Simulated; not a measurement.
Debugging a ladder of methods at one geometry of BFGeH₄O, SMILES O[B](F)[GeH3] (the DFT code, driven from Python).

`bfgeh4o.py`
```python
"""One geometry of BFGeH4O, method by method."""

from dataclasses import dataclass
from pathlib import Path

import dft
import numpy as np


@dataclass
class Settings:
    basis: str = "def2-SVP"


opts = Settings()


def main() -> None:
    geometry = (
        dft.Crystal.molecule()
        .atom("O", (1.6143, 1.1321, -0.0032))
        .atom("B", (0.9169, -0.1317, 0.0804))
        .atom("F", (1.6889, -1.3287, 0.1017))
        .atom("Ge", (-1.0172, -0.2448, 0.1729))
        .atom("H", (1.6377, 1.3425, -1.0054))
        .atom("H", (-1.5969, 0.5261, 1.4245))
        .atom("H", (-1.6798, 0.3748, -1.096))
        .atom("H", (-1.4717, -1.7274, 0.2693))
    )

    calc = geometry.basis(gaussian=opts.basis)

    print("functional    E (Ha)        dipole (D)   HOMO (eV)  LUMO (eV)")
    for name in ["hf", "pbe", "lda", "lc_wpbe", "blyp", "hse06"]:
        report = calc.functional(name).forces().orbitals().run(threads=1, runs_dir="runs").report
        lines = Path(report["orbitals_path"]).read_text().splitlines()
        field_of = lambda key: [line.split("=")[1].strip() for line in lines if line.startswith(key)]
        orbitals = [(27.211386 * float(e), s, float(n)) for e, s, n in zip(field_of("Ene="), field_of("Spin="), field_of("Occup="))]
        homo = max(e for e, _, n in orbitals if n > 0.5)
        lumo = min(e for e, _, n in orbitals if n < 0.5)
        dipole = 4.803205 * np.linalg.norm(report["charge_distribution"]["dipole_moment_e_ang"])
        print(f"{name:10s} {report['free_energy_ev'] / 27.211386246:14.6f} {dipole:9.3f} {homo:11.3f} {lumo:10.3f}")


if __name__ == "__main__":
    main()
```

```console
$ python bfgeh4o.py
Traceback (most recent call last):
  File "bfgeh4o.py", line 46, in <module>
    main()
    ~~~~^^
  File "bfgeh4o.py", line 31, in main
    calc = geometry.basis(gaussian=opts.basis)
           ^^^^^^^^^^^^^^
AttributeError: 'Crystal' object has no attribute 'basis'
```

Why does it end like this?

The fault: settings are called on the crystal, without .calculation(). The correction:

```diff
--- before
+++ after
@@ -30,3 +30,3 @@
 
-    calc = geometry.basis(gaussian=opts.basis)
+    calc = geometry.calculation().basis(gaussian=opts.basis)
```

The mended script runs so:

```console
$ python bfgeh4o.py
functional    E (Ha)        dipole (D)   HOMO (eV)  LUMO (eV)
hf           -2276.318421     2.063     -12.127      2.013
pbe          -2278.437526     1.790      -6.945     -2.436
lda          -2274.332852     1.876      -7.073     -2.634
lc_wpbe      -2278.584694     1.883     -11.229      0.844
blyp         -2278.985890     1.767      -6.812     -2.258
hse06        -2278.489123     1.889      -8.105     -1.928
```

Notes:
- Total energies depend on the basis set; only differences at equal settings carry meaning.
- The geometry is a force-field or estimated start, not a minimum of this method, and the basis set is short of its limit. A lower total doesn't mark the better method: functionals have no common bound, and MP2 and coupled cluster aren't variational.
- Levels such as HOMO and LUMO are orbital energies: with these approximate functionals they aren't the ionisation energy and electron affinity, and their gap isn't the fundamental gap.
- hse06 follows the composition of plane-wave codes, whose totals differ by tens of mHa, up to about 0.1 Ha, from the form usual in Gaussian-basis programs (wpbeh).
- Wall time of the script: 16 s on 1 thread of Arm Neoverse V1 (shared host), peak memory 0.27 GiB.

(Lines on the test bed's own set-up are left out of the output.)
